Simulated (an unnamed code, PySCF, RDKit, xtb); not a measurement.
# CH5KOSi: from the formula to a structure, part 2 of 2

Given the formula CH5KOSi and nothing else, which arrangement of the atoms is the most stable in the gas at 298.15 K, and what are its properties?

xtb, the unnamed code and PySCF; isolated molecules.

### Step 10. Energies at the top level

Each finalist gets a single point at CCSD(T)/def2-TZVP.

c086ar, CCSD(T)/def2-TZVP:

input.yaml reads:

```yaml
crystal:
  periodic: [false, false, false]
  atoms:
    - symbol: C
      position_ang: [0.824507, 2.190097, 2.238363]
    - symbol: K
      position_ang: [0.559584, -0.611182, -1.884515]
    - symbol: O
      position_ang: [-0.083420, 0.701362, -0.141922]
    - symbol: Si
      position_ang: [-0.577851, 1.631343, 1.083162]
    - symbol: H
      position_ang: [1.581712, 2.774483, 1.687723]
    - symbol: H
      position_ang: [0.439819, 2.821503, 3.058344]
    - symbol: H
      position_ang: [1.334595, 1.321961, 2.690267]
    - symbol: H
      position_ang: [-1.257656, 2.908328, 0.633426]
    - symbol: H
      position_ang: [-1.590559, 0.953380, 1.983095]
basis:
  gaussian:
    orbitals: def2-TZVP
correlation:
  method: ccsd_t
  frozen_orbitals: {H: 0, O: 1, C: 1, Si: 5, K: 5}
```

Launch:

```
dft run input.yaml --threads 2 --pin off --max-ram 4350MiB --events-out events.jsonl --progress --plain --runs-dir runs
```

Standard output, cut to the lines that bear on the results:

```text
Warning: RAYON_NUM_THREADS=2 ignored (pool sized by the plan → 2); use --threads N
Functional definition: HF
  name "HF"
[...]
1188 factors; integrals over basis functions are off by at most 9.6e-4 eV
[...]
mean field -27316.78164650 eV, -1003.8732095293 hartree, gradient 1.3e-6 eV, S^2 0.000000; 0 other end points of the search recorded, 0 dependent functions left out
12 core orbitals not correlated: weight in the atoms' cores, before any rotation towards them, 1.000 or more for the frozen orbitals, at most 0.000 for the correlated occupied ones
reference -27316.78164650 eV, -1003.8732095293 hartree; 14, 14 occupied and 136, 136 virtual orbitals, 1188 factors
second order -19.14444792 eV of doubles, -0.00000000 eV of singles
cycle   1  -19.69306228 eV  change   -5.5e-1 eV  update   1.0e-1
[...]
cycle  10  -20.24337944 eV  change   -2.8e-5 eV  update   1.7e-5
perturbative correction -0.63355464 eV, -0.0232827035 hartree
Total energy: -27337.65858058 eV, -1004.6404227057 hartree
```

It took 37 s on 2 threads of Arm Neoverse V1, shared host; peak memory 1.3 GiB.

### Step 11. Putting it together

Energies in kcal/mol from c086ar; G adds the thermal terms to the CCSD(T)/def2-TZVP energy. The columns left of the relaxed level are at the tight-binding geometries, except for labels with r, relaxed at the screening level.

```tsv
label	SMILES	spin	r2SCAN-D4/def2-SVP	B3LYP-D3(BJ)/def2-SVP	HF/def2-TZVP	MP2/def2-TZVP	CCSD(T)/def2-TZVP	G	share at equilibrium	T1
c086ar	C[SiH2][O][K]	singlet	0.0	0.0	0.0	0.0	0.0	0.0	100.0 %	0.012
```

Lowest found: c086ar, `C[SiH2][O][K]`, a singlet of point group Cs. Bond lengths: K2–O3 2.274 Å, C1–Si4 1.901 Å, O3–Si4 1.616 Å, C1–H5 1.104 Å, C1–H6 1.104 Å, C1–H7 1.104 Å, Si4–H8 1.515 Å, Si4–H9 1.515 Å. Some angles: K2–O3–Si4 178.6°, C1–Si4–O3 113.8°, C1–Si4–H8 105.3°, C1–Si4–H9 105.3°, O3–Si4–H8 113.4°, O3–Si4–H9 113.4°, Si4–C1–H5 111.0°, Si4–C1–H6 111.2°, Si4–C1–H7 111.0°, H8–Si4–H9 104.7°.

```xyz
9

C     0.8245    2.1901    2.2384
K     0.5596   -0.6112   -1.8845
O    -0.0834    0.7014   -0.1419
Si   -0.5779    1.6313    1.0832
H     1.5817    2.7745    1.6877
H     0.4398    2.8215    3.0583
H     1.3346    1.3220    2.6903
H    -1.2577    2.9083    0.6334
H    -1.5906    0.9534    1.9831
```

### Step 12. Density, orbitals and dipole (PBE0/def2-TZVPD)

input.yaml reads:

```yaml
crystal:
  periodic: [false, false, false]
  atoms:
    - {symbol: C, position_ang: [0.824507, 2.190097, 2.238363]}
    - {symbol: K, position_ang: [0.559584, -0.611182, -1.884515]}
    - {symbol: O, position_ang: [-0.083420, 0.701362, -0.141922]}
    - {symbol: Si, position_ang: [-0.577851, 1.631343, 1.083162]}
    - {symbol: H, position_ang: [1.581712, 2.774483, 1.687723]}
    - {symbol: H, position_ang: [0.439819, 2.821503, 3.058344]}
    - {symbol: H, position_ang: [1.334595, 1.321961, 2.690267]}
    - {symbol: H, position_ang: [-1.257656, 2.908328, 0.633426]}
    - {symbol: H, position_ang: [-1.590559, 0.953380, 1.983095]}
basis:
  gaussian: {orbitals: def2-TZVPD}
hamiltonian: {xc: pbe0}
output: {forces: true, orbitals: {seedname: orbitals}}
```

Launch:

```
dft run input.yaml --threads 2 --pin off --max-ram 4350MiB --events-out events.jsonl --progress --plain --runs-dir runs
```

Standard output, cut to the lines that bear on the results:

```text
Warning: RAYON_NUM_THREADS=2 ignored (pool sized by the plan → 2); use --threads N
Functional definition: PBE0
  name "PBE0"
[...]
1284 factors; their error is unknown
[...]
mean field -27360.36060935 eV, -1005.4747068751 hartree, gradient 1.6e-5 eV, S^2 0.000000; 0 other end points of the search recorded, 0 dependent functions left out
[...]
reference -27360.36065972 eV, -1005.4747087263 hartree; 26, 26 occupied and 175, 175 virtual orbitals, 1284 factors
Total energy: -27360.36065972 eV, -1005.4747087263 hartree
Atom 0 at     0.824507     2.190097     2.238363 Å, force     0.092818     0.009378     0.036424 eV/Å
Atom 1 at     0.559584    -0.611182    -1.884515 Å, force     0.009783    -0.029832    -0.040797 eV/Å
Atom 2 at    -0.083420     0.701362    -0.141922 Å, force    -0.323454     0.573784     0.751299 eV/Å
Atom 3 at    -0.577851     1.631343     1.083162 Å, force     0.406521    -0.378487    -0.447980 eV/Å
Atom 4 at     1.581712     2.774483     1.687723 Å, force    -0.216820    -0.154888     0.145385 eV/Å
Atom 5 at     0.439819     2.821503     3.058344 Å, force     0.087443    -0.175303    -0.232456 eV/Å
Atom 6 at     1.334595     1.321961     2.690267 Å, force    -0.150778     0.233185    -0.122440 eV/Å
Atom 7 at    -1.257656     2.908328     0.633426 Å, force     0.036186    -0.103721     0.000017 eV/Å
Atom 8 at    -1.590559     0.953380     1.983095 Å, force     0.058301     0.025884    -0.089452 eV/Å
Dipole moment:     0.675433    -1.257924    -1.655470 e Å
```

It took 6.9 s on 2 threads of Arm Neoverse V1, shared host; peak memory 0.53 GiB.

### Step 13. Frequencies after a tight-binding relaxation (GFN2-xTB)

start.xyz reads:

```xyz
9
c086ar
C      0.824507     2.190097     2.238363
K      0.559584    -0.611182    -1.884515
O     -0.083420     0.701362    -0.141922
Si    -0.577851     1.631343     1.083162
H      1.581712     2.774483     1.687723
H      0.439819     2.821503     3.058344
H      1.334595     1.321961     2.690267
H     -1.257656     2.908328     0.633426
H     -1.590559     0.953380     1.983095
```

Launch:

```
xtb start.xyz --gfn 2 --ohess tight
```

Standard output, cut to the lines that bear on the results:

```text
* xtb version 6.7.1
[...]
          :  # basis functions                  27          :
[...]
          :  # electrons                        20          :
[...]
          :  Hamiltonian                  GFN2-xTB          :
[...]
          :  net charge                          0          :
          :  unpaired electrons                  0          :
[...]
   *** convergence criteria satisfied after 39 iterations ***
[...]
   *** GEOMETRY OPTIMIZATION CONVERGED AFTER 47 ITERATIONS ***
[...]
   *** convergence criteria satisfied after 3 iterations ***
[...]
         ::                     SUMMARY                     ::
         :::::::::::::::::::::::::::::::::::::::::::::::::::::
         :: total energy             -10.754184836766 Eh    ::
         :: gradient norm              0.000032421445 Eh/a0 ::
         :: HOMO-LUMO gap              0.749255087933 eV    ::
         ::.................................................::
         :: SCC energy               -10.860080861683 Eh    ::
         :: -> isotropic ES            0.126757392002 Eh    ::
         :: -> anisotropic ES          0.010339312724 Eh    ::
         :: -> anisotropic XC         -0.001262489697 Eh    ::
         :: -> dispersion             -0.005391649074 Eh    ::
         :: repulsion energy           0.105896024917 Eh    ::
         :: add. restraining           0.000000000000 Eh    ::
         :: total charge               0.000000000034 e     ::
         :::::::::::::::::::::::::::::::::::::::::::::::::::::
[...]
        10        2.0000           -0.3344027              -9.0996 (HOMO)
        11        0.0000           -0.3068681              -8.3503 (LUMO)
[...]
molecular dipole:
                 x           y           z       tot (Debye)
 q only:        2.373      -1.418      -1.471
   full:        2.809      -1.187      -1.029       8.180
molecular quadrupole (traceless):
[...]
          | TOTAL ENERGY              -10.754184836766 Eh   |
          | TOTAL ENTHALPY            -10.691329934298 Eh   |
          | TOTAL FREE ENERGY         -10.730683915007 Eh   |
          | GRADIENT NORM               0.000032399775 Eh/α |
[...]
```

### Step 14. Electronic excitations (TD-PBE0/def2-SVPD)

An in-house driver calls PySCF's response routines at TD-PBE0/def2-SVPD; it has no typed input.

Standard output:

```text
coarse grid: 9312 points
cycle   1  E = -1004.8942626292  dE =  1.921e-02  |g| = 1.004e+00  |ddm| = 3.256e+00
cycle   2  E = -1000.5296219999  dE =  4.365e+00  |g| = 3.149e+00  |ddm| = 4.152e+00
cycle   3  E = -1005.0758645545  dE = -4.546e+00  |g| = 3.508e-01  |ddm| = 3.948e+00
cycle   4  E = -1005.1033016753  dE = -2.744e-02  |g| = 2.118e-01  |ddm| = 7.093e-01
cycle   5  E = -1005.1146601251  dE = -1.136e-02  |g| = 4.653e-02  |ddm| = 2.826e-01
cycle   6  E = -1005.1151855019  dE = -5.254e-04  |g| = 1.309e-02  |ddm| = 7.787e-02
cycle   7  E = -1005.1152269595  dE = -4.146e-05  |g| = 1.940e-03  |ddm| = 1.720e-02
cycle   8  E = -1005.1152278661  dE = -9.066e-07  |g| = 3.894e-04  |ddm| = 3.739e-03
final grid: 73880 points
cycle   9  E = -1005.1647295048  dE = -1.135e-05  |g| = 8.160e-03  |ddm| = 4.628e-02
cycle  10  E = -1005.1646963907  dE =  3.311e-05  |g| = 1.515e-02  |ddm| = 1.756e-02
cycle  11  E = -1005.1647433470  dE = -4.696e-05  |g| = 1.274e-03  |ddm| = 1.104e-02
cycle  12  E = -1005.1647437322  dE = -3.852e-07  |g| = 9.587e-05  |ddm| = 1.193e-03
cycle  13  E = -1005.1647437351  dE = -2.877e-09  |g| = 2.435e-05  |ddm| = 2.337e-04
cycle  14  E = -1005.1647437352  dE = -1.683e-10  |g| = 4.912e-06  |ddm| = 4.249e-05
converged SCF energy = -1005.1647437352

Static polarisability (au): isotropic 60.550, principal 54.230 59.261 68.159

Singlet excitations
state   eV       nm        f      main configurations
  1   3.6817    336.8   0.00301   H->L 0.98
  2   3.7064    334.5   0.00455   H-1->L 0.98
  3   5.0801    244.1   0.00063   H->L+1 0.95
  4   5.0894    243.6   0.00045   H->L+2 0.71, H-1->L+1 0.28
  5   5.1239    242.0   0.00058   H-1->L+2 0.95
  6   5.1309    241.6   0.00514   H-1->L+1 0.71, H->L+2 0.28
  7   5.2730    235.1   0.00552   H->L+3 0.94
  8   5.3047    233.7   0.01744   H-1->L+3 0.94

Triplet excitations (Tamm-Dancoff, eV): 3.6475 3.6722 5.0296
```

The roots found:

```tsv
excited state	energy (eV)	strength
1	3.682	0.0030
2	3.706	0.0046
3	5.080	0.0006
4	5.089	0.0004
5	5.124	0.0006
6	5.131	0.0051
7	5.273	0.0055
8	5.305	0.0174
```

### Step 15. NMR shieldings (GIAO PBE0/pcSseg-1)

An in-house driver calls PySCF's response routines at GIAO PBE0/pcSseg-1; it has no typed input.

Standard output:

```text
coarse grid: 9312 points
cycle   1  E = -1005.0820169145  dE =  2.302e-02  |g| = 1.053e+00  |ddm| = 2.600e+00
cycle   2  E = -1002.2110794385  dE =  2.871e+00  |g| = 2.925e+00  |ddm| = 3.783e+00
cycle   3  E = -1005.2719726677  dE = -3.061e+00  |g| = 3.675e-01  |ddm| = 3.543e+00
cycle   4  E = -1005.2997155383  dE = -2.774e-02  |g| = 1.973e-01  |ddm| = 4.700e-01
cycle   5  E = -1005.3088955126  dE = -9.180e-03  |g| = 4.221e-02  |ddm| = 1.804e-01
cycle   6  E = -1005.3092926130  dE = -3.971e-04  |g| = 1.137e-02  |ddm| = 4.593e-02
cycle   7  E = -1005.3093203152  dE = -2.770e-05  |g| = 1.296e-03  |ddm| = 1.161e-02
cycle   8  E = -1005.3093206747  dE = -3.595e-07  |g| = 3.602e-04  |ddm| = 1.473e-03
final grid: 73880 points
cycle   9  E = -1005.3276993010  dE = -7.344e-06  |g| = 8.908e-03  |ddm| = 1.270e-02
cycle  10  E = -1005.3276648802  dE =  3.442e-05  |g| = 1.608e-02  |ddm| = 1.829e-02
cycle  11  E = -1005.3277138624  dE = -4.898e-05  |g| = 1.477e-03  |ddm| = 1.263e-02
cycle  12  E = -1005.3277142987  dE = -4.362e-07  |g| = 2.600e-04  |ddm| = 1.284e-03
cycle  13  E = -1005.3277143151  dE = -1.641e-08  |g| = 2.769e-05  |ddm| = 2.358e-04
cycle  14  E = -1005.3277143153  dE = -1.812e-10  |g| = 6.866e-06  |ddm| = 4.002e-05
converged SCF energy = -1005.3277143153

GIAO shielding tensors (ppm)
atom      isotropic    diamagn.    paramagn.     s11        s22        s33       span
  0 C      178.877     253.921     -75.044    164.577    182.307    189.746     25.168
  1 K     1263.690    1327.913     -64.223   1231.358   1231.454   1328.259     96.902
  2 O      243.468     395.333    -151.865    214.568    232.164    283.673     69.105
  3 Si     395.033     878.060    -483.028    331.821    363.498    489.778    157.957
  4 H       31.170      30.194       0.976     28.023     29.053     36.435      8.413
  5 H       31.626      27.827       3.799     28.156     28.360     38.362     10.206
  6 H       31.170      31.576      -0.405     28.023     29.053     36.435      8.412
  7 H       26.081      28.243      -2.162     22.466     24.884     30.891      8.425
  8 H       26.081      28.933      -2.852     22.466     24.884     30.892      8.426
```

Isotropic shieldings, averaged over atoms that the bond graph makes equivalent (absolute, not shifts):

```tsv
atoms	shielding (ppm)
C1	178.9
K2	1263.7
O3	243.5
Si4	395.0
H5, H6, H7	31.32
H8, H9	26.08
```

### Step 16. The cation at the same geometry (PBE0/def2-TZVPD)

input.yaml: that of step 12 with these lines changed.

```diff
@@ -14,3 +14,4 @@
   gaussian: {orbitals: def2-TZVPD}
+total_charge: 1
 hamiltonian: {xc: pbe0}
-output: {forces: true, orbitals: {seedname: orbitals}}
+magnetization: {spin_polarized: true, initial_magnetization: 1}
```

Launch:

```
dft run input.yaml --threads 2 --pin off --max-ram 4350MiB --events-out events.jsonl --progress --plain --runs-dir runs
```

Standard output:

```text
Warning: RAYON_NUM_THREADS=2 ignored (pool sized by the plan → 2); use --threads N
Functional definition: PBE0
  name "PBE0"
  parameter a = 0.25
  parameter kappa = 0.804
  parameter beta = 0.06672455060314922
  exchange = (1 - a)*pbe_x(kappa = kappa, mu = beta*pi^2/3) + a*exact_x
  correlation = pbe_c(beta = beta)
1284 factors; their error is unknown
mean field evaluation 1: about -27327.0387 eV, gradient 8.0e1 eV
mean field evaluation 2: about -27144.4117 eV, gradient 1.5e2 eV
mean field evaluation 4: about -27350.5092 eV, gradient 1.7e1 eV
mean field evaluation 8: about -27352.4342 eV, gradient 2.6e-1 eV
mean field evaluation 16: about -27352.5224 eV, gradient 1.8e-3 eV
mean field evaluation 32: about -27352.5840 eV, gradient 2.6e-2 eV
mean field -27352.58407447 eV, -1005.1889244895 hartree, gradient 3.9e-6 eV, S^2 0.760450; 2 other end points of the search recorded, 0 dependent functions left out
reference -27352.58411664 eV, -1005.1889260390 hartree; 26, 25 occupied and 175, 176 virtual orbitals, 1284 factors
Total energy: -27352.58411664 eV, -1005.1889260390 hartree
```

Run time: 37 s. Hardware: 2 threads of Arm Neoverse V1, shared host; peak memory 0.93 GiB.

Difference from the parent: 7.78 eV.

### Step 17. The anion at the same geometry (PBE0/def2-TZVPD)

input.yaml reads:

```yaml
crystal:
  periodic: [false, false, false]
  atoms:
    - symbol: C
      position_ang: [0.824507, 2.190097, 2.238363]
    - symbol: K
      position_ang: [0.559584, -0.611182, -1.884515]
    - symbol: O
      position_ang: [-0.083420, 0.701362, -0.141922]
    - symbol: Si
      position_ang: [-0.577851, 1.631343, 1.083162]
    - symbol: H
      position_ang: [1.581712, 2.774483, 1.687723]
    - symbol: H
      position_ang: [0.439819, 2.821503, 3.058344]
    - symbol: H
      position_ang: [1.334595, 1.321961, 2.690267]
    - symbol: H
      position_ang: [-1.257656, 2.908328, 0.633426]
    - symbol: H
      position_ang: [-1.590559, 0.953380, 1.983095]
basis:
  gaussian:
    orbitals: def2-TZVPD
hamiltonian:
  xc: {name: PBE0}
total_charge: -1
scf:
  lower_state_search: "off"
magnetization:
  spin_polarized: true
  initial_magnetization: 1
```

Launch:

```
dft run input.yaml --threads 2 --pin off --max-ram 4350MiB --events-out events.jsonl --progress --plain --runs-dir runs
```

Standard output, cut to the lines that bear on the results:

```text
Warning: RAYON_NUM_THREADS=2 ignored (pool sized by the plan → 2); use --threads N
Functional definition: PBE0
  name "PBE0"
[...]
1284 factors; their error is unknown
[...]
mean field -27360.92614226 eV, -1005.4954898260 hartree, gradient 9.1e-6 eV, S^2 0.750023; 0 other end points of the search recorded, 0 dependent functions left out
reference -27360.92619127 eV, -1005.4954916273 hartree; 27, 26 occupied and 174, 175 virtual orbitals, 1284 factors
Total energy: -27360.92619127 eV, -1005.4954916273 hartree
Checks for a lower state left out: stability, starts, cluster_reference, orbital_swaps, neighbouring_geometries, increment
```

Wall time 6 s (2 threads of Arm Neoverse V1, shared host); peak memory 0.59 GiB.

Parent less the species with the added electron: 0.57 eV.

### Step 18. The triplet at the same geometry (PBE0/def2-TZVPD)

input.yaml reads:

```yaml
crystal:
  periodic: [false, false, false]
  atoms:
    - {symbol: C, position_ang: [0.824507, 2.190097, 2.238363]}
    - {symbol: K, position_ang: [0.559584, -0.611182, -1.884515]}
    - {symbol: O, position_ang: [-0.083420, 0.701362, -0.141922]}
    - {symbol: Si, position_ang: [-0.577851, 1.631343, 1.083162]}
    - {symbol: H, position_ang: [1.581712, 2.774483, 1.687723]}
    - {symbol: H, position_ang: [0.439819, 2.821503, 3.058344]}
    - {symbol: H, position_ang: [1.334595, 1.321961, 2.690267]}
    - {symbol: H, position_ang: [-1.257656, 2.908328, 0.633426]}
    - {symbol: H, position_ang: [-1.590559, 0.953380, 1.983095]}
basis:
  gaussian: {orbitals: def2-TZVPD}
magnetization: {spin_polarized: true, initial_magnetization: 2}
total_charge: 0
hamiltonian: {xc: pbe0}
```

Launch:

```
dft run input.yaml --threads 2 --pin off --max-ram 4350MiB --events-out events.jsonl --progress --plain --runs-dir runs
```

Standard output:

```text
Warning: RAYON_NUM_THREADS=2 ignored (pool sized by the plan → 2); use --threads N
Functional definition: PBE0
  name "PBE0"
  parameter a = 0.25
  parameter kappa = 0.804
  parameter beta = 0.06672455060314922
  exchange = (1 - a)*pbe_x(kappa = kappa, mu = beta*pi^2/3) + a*exact_x
  correlation = pbe_c(beta = beta)
1284 factors; their error is unknown
mean field evaluation 1: about -27339.8161 eV, gradient 5.9e1 eV
mean field evaluation 2: about -27178.9039 eV, gradient 1.4e2 eV
mean field evaluation 4: about -27353.6478 eV, gradient 2.0e1 eV
mean field evaluation 8: about -27356.0880 eV, gradient 3.8e-1 eV
mean field evaluation 16: about -27356.1771 eV, gradient 2.4e-3 eV
mean field evaluation 32: about -27356.1774 eV, gradient 1.9e-1 eV
mean field evaluation 64: about -27356.1929 eV, gradient 5.5e-2 eV
mean field -27356.19301004 eV, -1005.3215504254 hartree, gradient 6.0e-6 eV, S^2 2.007632; 3 other end points of the search recorded, 0 dependent functions left out
reference -27356.19307165 eV, -1005.3215526895 hartree; 27, 25 occupied and 174, 176 virtual orbitals, 1284 factors
Total energy: -27356.19307165 eV, -1005.3215526895 hartree
```

Wall time 81 s (2 threads of Arm Neoverse V1, shared host); peak memory 0.98 GiB.

It lies 4.17 eV above the singlet.

### Step 19. Outcome

The summary covers parts 1 to 2.

| quantity | value |
| --- | --- |
| lowest structure found | C[SiH2][O][K], singlet, Cs |
| funnel | 61 starts, 45 minima at GFN2-xTB, 8 screening runs, 4 rescued, 3 relaxed, 1 ranked |
| harmonic wavenumbers, lowest and highest (B3LYP-D3(BJ)/def2-SVP) | 53 and 3098 cm⁻¹ |
| rotational constants, same geometry | 0.4614, 0.04296, 0.04014 cm⁻¹ |
| dipole moment (PBE0/def2-TZVPD) | 10.50 D |
| HOMO energy (PBE0/def2-TZVPD) | -5.80 eV |
| LUMO energy (PBE0/def2-TZVPD) | -1.20 eV |
| HOMO–LUMO gap (PBE0/def2-TZVPD) | 4.59 eV |
| lowest excitation (TD-PBE0/def2-SVPD) | 3.68 eV (f = 0.003) |
| strongest of the states computed, same level | 5.30 eV (f = 0.017) |
| lowest triplet excitation, same level, Tamm-Dancoff | 3.65 eV |
| vertical ionisation energy | 7.78 eV |
| vertical electron affinity | 0.57 eV |
| vertical triplet less singlet | +4.17 eV |

In words: The lowest structure found is `C[SiH2][O][K]`. Only this structure reached the final ranking, so no rival was compared at the last level. Lowest found is not proven lowest: the search is finite, and each finalist counts with one conformer. Patterns outside the rules of the enumeration were met only by chance. Bonds to the alkali or alkaline-earth atom are largely ionic, and its place along soft bends is ill-defined.
